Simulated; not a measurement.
# Ba2HfC2: from a guess to a relaxed structure, part 3 of 3

The task: take a trial cell of Ba2HfC2 to zero force and stress.

DFT PBE, scalar-relativistic, plane waves, PAW. The steps go on from the part before.

**4. Final relaxation**

The end of the coarse run is made exact in the group found at a tolerance of 0.06 Å and reduced to its primitive cell.

input.yaml

```yaml
crystal:
  lattice:
    - [5.0527474181, 0.0, 0.0]
    - [0.0, 5.0527474181, 0.0]
    - [0.0, 0.0, 4.9438072754]
  atoms:
    - { symbol: Ba, position: [0.0, 0.5, 0.5] }
    - { symbol: Ba, position: [0.5, 0.0, 0.5] }
    - { symbol: Hf, position: [0.0, 0.0, 0.0] }
    - { symbol: C, position: [0.5, 0.5, 0.1298721172] }
    - { symbol: C, position: [0.5, 0.5, 0.8701278828] }
basis:
  ecutwfc: 420
kpoints:
  mp_grid: { grid: [8, 8, 8] }
hamiltonian:
  xc: pbe
scf:
  occupations: { method: gaussian, width: 0.1 }
output:
  forces: true
  stress: true
  eigenvalues: true
  write_density: true
  write_potential: true
  elf: true
  volumetric_format: npy
relax:
  adjacent_minimum: "off"
  f_tol: 0.01
  max_steps: 80
  cell: { stress_tol: 0.05 }
```

Run with:

```
$ dft run input.yaml --threads 1 --pin off --max-ram 2560MiB --backend cpu --events-out ev --progress --plain --runs-dir out
```

The program printed:

```text
Warning: RAYON_NUM_THREADS=1 ignored (pool sized by the plan → 1); use --threads N
Engine: dft, aarch64-unknown-linux-gnu
Pseudopotentials: kind: paw
Pseudopotential: Ba, paw, valence charge 10, recommended cutoff 420 eV (normal), Ba.paw
Pseudopotential: Hf, paw, valence charge 26, recommended cutoff 420 eV (normal), Hf.paw
Pseudopotential: C, paw, valence charge 4, recommended cutoff 420 eV (normal), C.paw
Functional definition: PBE
  parameter kappa = 0.804
  parameter beta = 0.06672455060314922
  exchange = pbe_x(kappa = kappa, mu = beta*pi^2/3)
  correlation = pbe_c(beta = beta)
Crystal: 5 atoms, lattice volume = 126.217 Å³
Basis set: ecut = 420 eV, 2485 PW (Γ), exchange–correlation on 72×72×72 points (8 copies of the dense FFT grid, shifted against one another)
Bands: 33, of which v1, the nominal top of the filled ones, is band 27 counted from 1 (26 counted from 0)
Symmetry: 16 space group operations
Space group: P4/mmm (ITA 123), of the structure as read, at distance tolerance 5.0e-5 Å
k-points: 75 of 512
Non-local potential: Ba, projectors of the file, l = 0: 3, l = 1: 2, l = 2: 2, l = 3: 2
Non-local potential: Hf, projectors of the file, l = 0: 3, l = 1: 2, l = 2: 2, l = 3: 3
Non-local potential: C, projectors of the file, l = 0: 2, l = 1: 2, l = 2: 1
PAW form: soft (Blöchl's): semilocal exchange-correlation on the pseudo side does not see the compensation charge
PAW one-centre angular grid: Ba, 194 points (default); XC on 64 Gauss nodes
PAW one-centre angular grid: Hf, 590 points (default); XC on 64 Gauss nodes
PAW one-centre angular grid: C, 110 points (default); XC on 64 Gauss nodes
Initial density: superposition of atomic densities (neutral atoms: chi_scale 0, normalization atom), corrected by the library's trained network
Initial wavefunctions: pseudopotential atomic-orbital guess
Functional: x = pbe(κ = 0.804, μ = 0.2195149727645171), c = pbe(β = 0.06672455060314922)
SCF iter   1: F=—  HF=-28117.505341 eV  |F-HF|=—  |Δ(HF+E_count)|=         —  Δρ=5.70e-3  dr2=6.54e-2  ethr=1.77e-3  ⟨swp⟩=6.5  Hψ=10515  notcnv=0
preconditioner: auto → Kerker (q_TF=auto, 2.368 Å⁻¹)  [metal: Δε(μ)=0.015 eV  Ē_g=10.865 eV  σ=0.100 eV  W_gap=0.08  n_scr=26 (ndim 8)  ℏωp=21.4 eV  f_vac=0.000  D(μ)=5.59/eV (n_scr^D=56)]
SCF iter   2: F=—  HF=-28117.501325 eV  |F-HF|=—  |Δ(HF+E_count)|=   4.02e-3  Δρ=3.15e-3  dr2=1.97e-2  ethr=1.21e-4  ⟨swp⟩=1.6  Hψ=3404  notcnv=0  defer=1
SCF iter   3: F=—  HF=-28117.501818 eV  |F-HF|=—  |Δ(HF+E_count)|=   4.93e-4  Δρ=1.23e-3  dr2=3.68e-3  ethr=3.64e-5  ⟨swp⟩=2.0  Hψ=4106  notcnv=0  defer=2
SCF iter   4: F=—  HF=-28117.500241 eV  |F-HF|=—  |Δ(HF+E_count)|=   1.58e-3  Δρ=6.73e-4  dr2=1.09e-3  ethr=6.81e-6  ⟨swp⟩=2.0  Hψ=4454  notcnv=0  defer=2
SCF iter   5: F=—  HF=-28117.500080 eV  |F-HF|=—  |Δ(HF+E_count)|=   1.61e-4  Δρ=1.85e-4  dr2=8.75e-5  ethr=2.02e-6  ⟨swp⟩=3.0  Hψ=4420  notcnv=0  defer=2
SCF iter   6: F=—  HF=-28117.500126 eV  |F-HF|=—  |Δ(HF+E_count)|=   4.59e-5  Δρ=7.47e-5  dr2=7.55e-6  ethr=1.62e-7  ⟨swp⟩=2.0  Hψ=4479  notcnv=0  defer=13
SCF iter   7: F=—  HF=-28117.500127 eV  |F-HF|=—  |Δ(HF+E_count)|=   6.72e-7  Δρ=2.00e-5  dr2=5.86e-7  ethr=1.40e-8  ⟨swp⟩=2.0  Hψ=4150  notcnv=0  defer=13
SCF iter   8: F=-28117.500127 eV  HF=-28117.500127 eV  |F-HF|=1.28e-8  |Δ(HF+E_count)|=   2.89e-7  Δρ=5.92e-6  dr2=4.38e-8  ethr=1.85e-10  ⟨swp⟩=14.1  Hψ=22141  notcnv=0
SCF 1 converged in 8 iterations: F = -28117.500127 eV  dr2 = 4.38e-8
  Residual-converged pass: ⟨swp⟩=1.0  Hψ=2777  notcnv=0  max |occ|·‖R‖ = 7.0e-9 eV (tolerance 1.0e-8 eV)  dr2=4.38e-8  dr2_onsite=4.76e-8  max |Δocc| = 9.5e-11
relax step   1: F+E_penalty+E_count = -28117.50012687 eV  Δ(F+E_penalty+E_count) = +0.000e0 eV  max|allowed force component| = 3.791e-2 eV/Å  Δτ_max = 0.0000 Å  P = +0.272 GPa  Ω = 126.217 Å³  (8 SCF iters, dr2 threshold 1.00e-7 eV, accepted)
Crystal: 5 atoms, lattice volume = 127.504 Å³
Basis set: ecut = 420 eV, 2481 PW (Γ), exchange–correlation on 72×72×72 points (8 copies of the dense FFT grid, shifted against one another)
Initial density: handed on by an earlier stage of this run
Initial wavefunctions: those handed on with the density
iter 1 solved again at ethr=1.53e-5 eV; its pass at ethr=3.10e-3 eV (dr2=8.24e-3 eV) is discarded
SCF iter   1: F=—  HF=-28117.512836 eV  |F-HF|=—  |Δ(HF+E_count)|=         —  Δρ=1.84e-3  dr2=8.40e-3  ethr=1.53e-5  ⟨swp⟩=2.4  Hψ=14322  notcnv=0
preconditioner: auto → Kerker (q_TF=auto, 2.364 Å⁻¹)  [metal: Δε(μ)=0.026 eV  Ē_g=10.829 eV  σ=0.100 eV  W_gap=0.14  n_scr=26 (ndim 8)  ℏωp=21.3 eV  f_vac=0.000  D(μ)=5.64/eV (n_scr^D=48)]
SCF iter   2: F=—  HF=-28117.511843 eV  |F-HF|=—  |Δ(HF+E_count)|=   9.93e-4  Δρ=1.08e-3  dr2=3.20e-3  ethr=1.53e-5  ⟨swp⟩=1.1  Hψ=2479  notcnv=0
SCF iter   3: F=—  HF=-28117.511404 eV  |F-HF|=—  |Δ(HF+E_count)|=   4.38e-4  Δρ=2.49e-4  dr2=1.27e-4  ethr=5.93e-6  ⟨swp⟩=2.0  Hψ=3804  notcnv=0
SCF iter   4: F=—  HF=-28117.511372 eV  |F-HF|=—  |Δ(HF+E_count)|=   3.21e-5  Δρ=2.01e-4  dr2=8.47e-5  ethr=2.36e-7  ⟨swp⟩=2.7  Hψ=4608  notcnv=0
SCF iter   5: F=—  HF=-28117.511359 eV  |F-HF|=—  |Δ(HF+E_count)|=   1.34e-5  Δρ=6.45e-5  dr2=1.63e-5  ethr=1.57e-7  ⟨swp⟩=2.0  Hψ=4427  notcnv=0
SCF iter   6: F=—  HF=-28117.511358 eV  |F-HF|=—  |Δ(HF+E_count)|=   1.44e-6  Δρ=3.20e-5  dr2=2.92e-6  ethr=3.02e-8  ⟨swp⟩=2.0  Hψ=3593  notcnv=0
SCF iter   7: F=-28117.511358 eV  HF=-28117.511358 eV  |F-HF|=3.63e-9  |Δ(HF+E_count)|=   4.74e-8  Δρ=8.09e-6  dr2=1.34e-7  ethr=9.26e-10  ⟨swp⟩=10.2  Hψ=22660  notcnv=0
SCF 2 converged in 7 iterations: F = -28117.511358 eV  dr2 = 1.34e-7
relax step   2: F+E_penalty+E_count = -28117.51135756 eV  Δ(F+E_penalty+E_count) = -1.123e-2 eV  max|allowed force component| = 1.227e-1 eV/Å  Δτ_max = 0.0068 Å  P = +0.121 GPa  Ω = 127.504 Å³  energy of the carried Pulay correction = -6.686e-4 eV  (7 SCF iters, dr2 threshold 5.00e-7 eV, accepted)
Crystal: 5 atoms, lattice volume = 130.199 Å³
Basis set: ecut = 420 eV, 2535 PW (Γ), exchange–correlation on 72×72×72 points (8 copies of the dense FFT grid, shifted against one another)
iter 1 solved again at ethr=7.70e-5 eV; its pass at ethr=3.10e-3 eV (dr2=4.16e-2 eV) is discarded
SCF iter   1: F=—  HF=-28117.526399 eV  |F-HF|=—  |Δ(HF+E_count)|=         —  Δρ=4.52e-3  dr2=4.22e-2  ethr=7.70e-5  ⟨swp⟩=2.1  Hψ=16450  notcnv=0
preconditioner: auto → Kerker (q_TF=auto, 2.356 Å⁻¹)  [metal: Δε(μ)=0.019 eV  Ē_g=10.774 eV  σ=0.100 eV  W_gap=0.10  n_scr=26 (ndim 8)  ℏωp=21.1 eV  f_vac=0.000  D(μ)=5.57/eV (n_scr^D=48)]
SCF iter   2: F=—  HF=-28117.521551 eV  |F-HF|=—  |Δ(HF+E_count)|=   4.85e-3  Δρ=2.69e-3  dr2=1.74e-2  ethr=7.70e-5  ⟨swp⟩=1.2  Hψ=2532  notcnv=0
SCF iter   3: F=—  HF=-28117.518610 eV  |F-HF|=—  |Δ(HF+E_count)|=   2.94e-3  Δρ=5.35e-4  dr2=5.75e-4  ethr=3.22e-5  ⟨swp⟩=2.0  Hψ=3525  notcnv=0
SCF iter   4: F=—  HF=-28117.518715 eV  |F-HF|=—  |Δ(HF+E_count)|=   1.04e-4  Δρ=2.91e-4  dr2=1.65e-4  ethr=1.07e-6  ⟨swp⟩=2.5  Hψ=4640  notcnv=0
SCF iter   5: F=—  HF=-28117.518684 eV  |F-HF|=—  |Δ(HF+E_count)|=   3.10e-5  Δρ=1.50e-4  dr2=6.32e-5  ethr=3.06e-7  ⟨swp⟩=3.0  Hψ=5211  notcnv=0
SCF iter   6: F=—  HF=-28117.518674 eV  |F-HF|=—  |Δ(HF+E_count)|=   9.93e-6  Δρ=7.12e-5  dr2=1.09e-5  ethr=1.17e-7  ⟨swp⟩=2.0  Hψ=3973  notcnv=0
SCF iter   7: F=—  HF=-28117.518676 eV  |F-HF|=—  |Δ(HF+E_count)|=   2.36e-6  Δρ=1.97e-5  dr2=6.99e-7  ethr=2.02e-8  ⟨swp⟩=2.0  Hψ=4121  notcnv=0
SCF iter   8: F=-28117.518676 eV  HF=-28117.518676 eV  |F-HF|=3.57e-8  |Δ(HF+E_count)|=   2.83e-7  Δρ=7.49e-6  dr2=1.28e-7  ethr=9.26e-10  ⟨swp⟩=15.2  Hψ=26886  notcnv=0
SCF 3 converged in 8 iterations: F = -28117.518676 eV  dr2 = 1.28e-7
  Residual-converged pass: ⟨swp⟩=1.0  Hψ=2776  notcnv=0  max |occ|·‖R‖ = 7.1e-9 eV (tolerance 1.0e-8 eV)  dr2=1.28e-7  dr2_onsite=4.93e-8  max |Δocc| = 1.2e-10
relax step   3: F+E_penalty+E_count = -28117.51867626 eV  Δ(F+E_penalty+E_count) = -7.319e-3 eV  max|allowed force component| = 9.043e-2 eV/Å  Δτ_max = 0.0157 Å  P = +0.032 GPa  Ω = 130.199 Å³  energy of the carried Pulay correction = -2.047e-3 eV  (8 SCF iters, dr2 threshold 5.00e-7 eV, accepted)
[... 13 lines left out ...]
relax step   4: F+E_penalty+E_count = -28117.51997119 eV  Δ(F+E_penalty+E_count) = -1.295e-3 eV  max|allowed force component| = 3.326e-2 eV/Å  Δτ_max = 0.0041 Å  P = -0.030 GPa  Ω = 129.744 Å³  energy of the carried Pulay correction = -1.816e-3 eV  (7 SCF iters, dr2 threshold 5.00e-7 eV, accepted)
[... 9 lines left out ...]
relax step   5: F+E_penalty+E_count = -28117.52001034 eV  Δ(F+E_penalty+E_count) = -3.916e-5 eV  max|allowed force component| = 9.149e-3 eV/Å  Δτ_max = 0.0000 Å  P = +0.007 GPa  Ω = 129.693 Å³  energy of the carried Pulay correction = -1.790e-3 eV  (4 SCF iters, dr2 threshold 6.92e-8 eV, accepted)
[... 11 lines left out ...]
relax step   6: F+E_penalty+E_count = -28117.52310764 eV  Δ(F+E_penalty+E_count) = -3.097e-3 eV  max|allowed force component| = 8.381e-3 eV/Å  Δτ_max = 0.0000 Å  P = +0.034 GPa  Ω = 129.693 Å³  stress off target by 5.15e-2 GPa  SCF on the basis re-selected at this cell (its energy is not comparable with the rows above)  (7 SCF iters)
[... 12 lines left out ...]
relax step   7: F+E_penalty+E_count = -28117.52306120 eV  Δ(F+E_penalty+E_count) = +4.644e-5 eV  max|allowed force component| = 4.141e-3 eV/Å  Δτ_max = 0.0011 Å  P = +0.001 GPa  Ω = 129.953 Å³  energy of the carried Pulay correction = -1.354e-4 eV  (7 SCF iters, dr2 threshold 6.62e-9 eV, accepted)
iter 1 solved again at ethr=2.67e-7 eV; its pass at ethr=3.10e-3 eV (dr2=1.44e-4 eV) is discarded
SCF iter   1: F=—  HF=-28117.523117 eV  |F-HF|=—  |Δ(HF+E_count)|=         —  Δρ=6.94e-6  dr2=1.12e-8  ethr=2.67e-7  ⟨swp⟩=3.4  Hψ=18169  notcnv=0
eigensolver tolerance schedule: the retry pair's looser diagonalisation over-reported the residual by 12872.28 of it (diagonalisation noise at an unbounded share of the residual, at the tolerance the schedule requests for it); recorded, not acted on — ethr = c·dr2/N_el stays at c = 1.0e-1
preconditioner: auto → Kerker (q_TF=auto, 2.357 Å⁻¹)  [metal: Δε(μ)=0.017 eV  Ē_g=10.769 eV  σ=0.100 eV  W_gap=0.09  n_scr=26 (ndim 8)  ℏωp=21.1 eV  f_vac=0.000  D(μ)=5.43/eV (n_scr^D=48)]
SCF iter   2: F=—  HF=-28117.523199 eV  |F-HF|=—  |Δ(HF+E_count)|=   8.19e-5  Δρ=3.53e-6  dr2=3.22e-9  ethr=2.08e-11  ⟨swp⟩=4.0  Hψ=7558  notcnv=0
SCF iter   3: F=—  HF=-28117.523199 eV  |F-HF|=—  |Δ(HF+E_count)|=   1.50e-8  Δρ=7.81e-7  dr2=5.73e-10  ethr=5.96e-12  ⟨swp⟩=2.0  Hψ=4060  notcnv=0
SCF iter   4: F=—  HF=-28117.523199 eV  |F-HF|=—  |Δ(HF+E_count)|=  5.38e-10  Δρ=2.14e-7  dr2=1.32e-10  ethr=1.06e-12  ⟨swp⟩=2.0  Hψ=4077  notcnv=0
SCF iter   5: F=—  HF=-28117.523199 eV  |F-HF|=—  |Δ(HF+E_count)|=  2.18e-11  Δρ=1.67e-7  dr2=5.12e-11  ethr=1.00e-12  ⟨swp⟩=8.1  Hψ=14397  notcnv=0
SCF iter   6: F=-28117.523199 eV  HF=-28117.523199 eV  |F-HF|=7.28e-12  |Δ(HF+E_count)|=  7.28e-12  Δρ=6.06e-8  dr2=9.88e-12  ethr=1.00e-12  ⟨swp⟩=6.0  Hψ=12694  notcnv=0
SCF 8 converged in 6 iterations: F = -28117.523199 eV  dr2 = 9.88e-12
relax step   8: F+E_penalty+E_count = -28117.52319892 eV  Δ(F+E_penalty+E_count) = -1.377e-4 eV  max|allowed force component| = 4.170e-3 eV/Å  Δτ_max = 0.0000 Å  P = +0.002 GPa  Ω = 129.953 Å³  stress off target by 2.39e-3 GPa  SCF on the basis re-selected at this cell (its energy is not comparable with the rows above)  (6 SCF iters)
basis re-selected at this cell: Δ(F+E_penalty+E_count) = -1.377e-4 eV, ΔP = +0.000 GPa vs the last step (what re-selecting the basis moved, of the pressure what is left beyond the Pulay correction that the steps carried, after the strain that the cell walked since its last selection, with what the two solves' SCF thresholds leave and, on support functions, any second-order correction that the steps lacked; it is no measure of the basis error at this ecutwfc). This SCF's stress stands 2.39e-3 GPa from its target on what of the cell is left free (relax.cell.stress_tol is 5.00e-2 GPa) and its largest allowed force component is 4.17e-3 eV/Å (relax.f_tol is 1.00e-2 eV/Å): within both
SCF converged after 6 iterations
Free energy (F): -28117.523199 eV
Harris-Foulkes:  -28117.523199 eV  (|F-HF|=7.28e-12)
Internal energy: -28117.496038 eV  (E = F + TS)
E sigma→0 (E₀):  -28117.509619 eV
Entropy (-TS):   -0.027161 eV (-5.432 meV/atom)
Fermi energy:    10.202195 eV
--- Per-component energies (eV) ---
  E_band       = -279.396676
  E_kinetic    = 932.393418
  E_local      = -8081.849373  (includes V_loc(G=0)·N_el)
  E_nonlocal   = -1073.379861
  E_hartree    = 3628.828178
  E_xc         = -729.083464
  E_vxc        = -652.074316  (∫ρ·V_xc dr)
  E_paw        = -17577.020547  (= ΣΔE_a)
  E_vpaw       = 1337.857075  (= ΣTr[D̂ρ^β])
  E_aug_tail   = 0.000007  (compensation charges beyond the density's cutoff)
  E_ewald      = -5217.384396
  E_smearing   = -0.027161  (= −TS)
  E_closure    = -0.000000  (closes the sum)
  Σ components = -28117.523199   (vs F -28117.523199, Δ=0.00e0)
--- Forces (eV/Å), atoms counted from 1 ---
  atom   1  Ba    -0.00000000     0.00000000     0.00000000
  atom   2  Ba    -0.00000000    -0.00000000     0.00000000
  atom   3  Hf     0.00000000     0.00000000     0.00000000
  atom   4  C     -0.00000000     0.00000000     0.00416987
  atom   5  C      0.00000000     0.00000000    -0.00416987
  max |Σ_I F_I| component: 8.67e-19 eV/Å
--- Stress (GPa, compression-positive) ---
        0.001245       0.000000       0.000000
        0.000000       0.001245       0.000000
        0.000000       0.000000       0.002389
  P = ⅓ Tr σ = 0.0016 GPa (0.016 kbar)
--- Band table (eV; the first three rows and the last of 75) ---
  k-point 0: bands = ["-52.8184", "-21.5364", "-21.5364", "-21.2624", "-17.6885", "-17.4239", "-3.7579", "-3.4439", "-3.4439", "-3.0008", "-2.8912", "-2.8912", "-2.8258", "-2.7929", "-2.7409", "-2.7409", "-2.7191", "-2.5545", "-2.3458", "-2.3458", "5.4417", "6.1174", "6.8039", "7.0844", "7.0844", "8.9050", "9.4161", "9.4600", "9.4600", "9.7826", "12.4695", "12.4695", "12.8228"]
  k-point 1: bands = ["-52.8184", "-21.5363", "-21.5363", "-21.2636", "-17.6859", "-17.4230", "-3.8286", "-3.4421", "-3.4421", "-2.9421", "-2.8909", "-2.8909", "-2.8239", "-2.7930", "-2.7410", "-2.7410", "-2.7191", "-2.5802", "-2.3463", "-2.3463", "5.0326", "6.5485", "6.9718", "6.9718", "7.0321", "9.0305", "9.5779", "9.6439", "9.6439", "9.8595", "12.5942", "12.5942", "12.6206"]
  k-point 2: bands = ["-52.8184", "-21.5361", "-21.5361", "-21.2665", "-17.6797", "-17.4208", "-3.9702", "-3.4378", "-3.4378", "-2.8901", "-2.8901", "-2.8288", "-2.8171", "-2.7930", "-2.7413", "-2.7413", "-2.7181", "-2.6434", "-2.3473", "-2.3473", "4.5248", "6.7405", "6.7405", "7.1728", "7.6115", "9.3440", "9.9995", "10.0869", "10.1001", "10.1001", "12.1281", "12.5940", "12.8784"]
  k-point 74: bands = ["-52.8184", "-21.5370", "-21.5370", "-21.2667", "-17.5462", "-17.5462", "-3.7346", "-3.6846", "-3.6517", "-2.9698", "-2.9698", "-2.8686", "-2.8686", "-2.7942", "-2.7901", "-2.7370", "-2.7370", "-2.7320", "-2.2166", "-2.1723", "5.1841", "6.9895", "6.9895", "7.3841", "7.4316", "9.3599", "9.3599", "10.5824", "11.0199", "11.6612", "11.7504", "11.7504", "12.6329"]
--- Relaxed structure (6 steps of the walk, 6 accepted, 2 SCFs on fresh bases) ---
  F+E_penalty+E_count = -28117.52319892 eV   max|allowed force component| = 4.170e-3 eV/Å   (the final SCF, on the basis selected at the relaxed cell)
  cell:  # Å, volume = 129.9531 Å³
    - [5.216566755298485, 5.8199210399752685e-34, 0.0]
    - [5.8199210399752685e-34, 5.216566755298485, 0.0]
    - [0.0, 0.0, 4.775481045290197]
  atoms:
    - { symbol: Ba, position: [-3.941929930830094e-36, 0.5, 0.5000000000000001] }
    - { symbol: Ba, position: [0.5, 5.955701500782015e-37, 0.5000000000000001] }
    - { symbol: Hf, position: [-6.755998889949584e-37, -5.7695858288825665e-37, 3.5088816762915824e-20] }
    - { symbol: C, position: [0.5, 0.5, 0.13380784521618896] }
    - { symbol: C, position: [0.5, 0.5, 0.8661921547838111] }
```

Run time: 6.6 min. Hardware: 1 thread of Arm Neoverse N1, shared host; peak memory 0.57 GiB.

Step by step:

```
step  E - E(step 1) (eV/cell)  largest force component (eV/Å)  pressure (GPa)  volume (Å³)
   1                   0.0000                          0.0379            0.27       126.22
   2                  -0.0112                          0.1226            0.12       127.50
   3                  -0.0185                          0.0904            0.03       130.20
   4                  -0.0198                          0.0333           -0.03       129.74
   5                  -0.0199                          0.0091            0.01       129.69
   6                  -0.0230                          0.0084            0.03       129.69
   7                  -0.0229                          0.0041            0.00       129.95
   8                  -0.0231                          0.0042            0.00       129.95
```

Step 1 is the start. Steps 6, 8 each repeat the geometry before them on a plane-wave basis chosen anew, so the energy can jump there without any move.

|  | before | after | change |
| --- | --- | --- | --- |
| a (Å) | 5.053 | 5.217 | +3.2 % |
| b (Å) | 5.053 | 5.217 | +3.2 % |
| c (Å) | 4.944 | 4.775 | -3.4 % |
| volume (Å³/atom) | 25.24 | 25.99 | +3.0 % |
| shortest distance (Å) | 1.284 | 1.278 | -0.5 % |
| space group (0.01 Å) | P4/mmm | P4/mmm | same |

The run keeps the 16 symmetry operations of the start, so it could not have lowered the symmetry.

Density in a lattice plane of the grid's cell (edges 5.22 and 4.78 Å, at 0.500 of the third edge), which holds Ba and C.

Ten even steps from ' ' (0.04 e/Å³) to '@' (2.51 e/Å³):
```
                ..--++%%@@%%++--..              
                ..--++**##**++--..              
                ..::==**##**==::..              
                ..::==++**++==::..              
::::....          ..::------::..          ....::
====--::..          ..........          ..::--==
==++++==::..                          ..::==++++
::--==++--..                          ..--++==--
  ..==++==::                          ::==++==..
::--==++--..                          ..--++==--
==++++==::..                          ..::==++++
====--::..          ..........          ..::--==
::::....          ..::------::..          ....::
                ..::==++**++==::..              
                ..::==**##**==::..              
                ..--++**##**++--..              
                ..--++%%@@%%++--..              
                ..::++%%@@%%++::..              
```
Columns run along the first of these edges and rows up along the second, over one cell in 24 and 18 even steps from the bottom left corner. Atoms in the plane (fractional): Ba at (1.00, 0.50), C at (0.50, 0.13), C at (0.50, 0.87).

ELF in the same plane.

Ten even steps from '0' (0.03) to '9' (0.94):
```
000001356777777765310000
000001356652125665310000
000000357763236775300000
443100158998889985100134
877521037999999973012577
999862014899999841026899
568985201467776410258986
015897300012221000379851
003898410000000001489830
015897300012221000379851
568985201467776410258986
999862014899999841026899
877521037999999973012577
443100158998889985100134
000000357763236775300000
000001356652125665310000
000001356777777765310000
100001356899999865310000
```
Columns run along the first of these edges and rows up along the second, over one cell in 24 and 18 even steps from the bottom left corner. Atoms in the plane (fractional): Ba at (1.00, 0.50), C at (0.50, 0.13), C at (0.50, 0.87).

Both are smooth fields of the valence electrons: close to the nuclei they are not physical.

The highest ELF values outside the cores: 0.95 beside C, off the lines to its neighbours, 0.8 Å from C; 0.90 on the C–C line, 0.7 Å from C; 0.55 between the atoms, 2.4 Å from Hf.

**5. What came out**

What follows sums up all 3 parts. Changes of volume or cell count from the first structure of part 1.

| quantity | value |
| --- | --- |
| symmetry at the end (tolerance 0.05 Å) | space group P4/mmm (No. 123) |
| conventional cell | a = 5.217 Å, b = 5.217 Å, c = 4.775 Å, α = 90.00°, β = 90.00°, γ = 90.00° |
| volume | 25.99 Å³/atom |
| energy over the elements | +0.96 eV/atom |
| gap on the mesh | none (metal) |

In words: The space group P4/mmm (No. 123) is kept, and the volume per atom shrinks by 4.1 % from the first guess. With a positive formation energy it can't be a ground state. No finished test with a distortion of lower symmetry is shown, so the end may be a saddle point. The runs treat Hf without spin-orbit coupling.
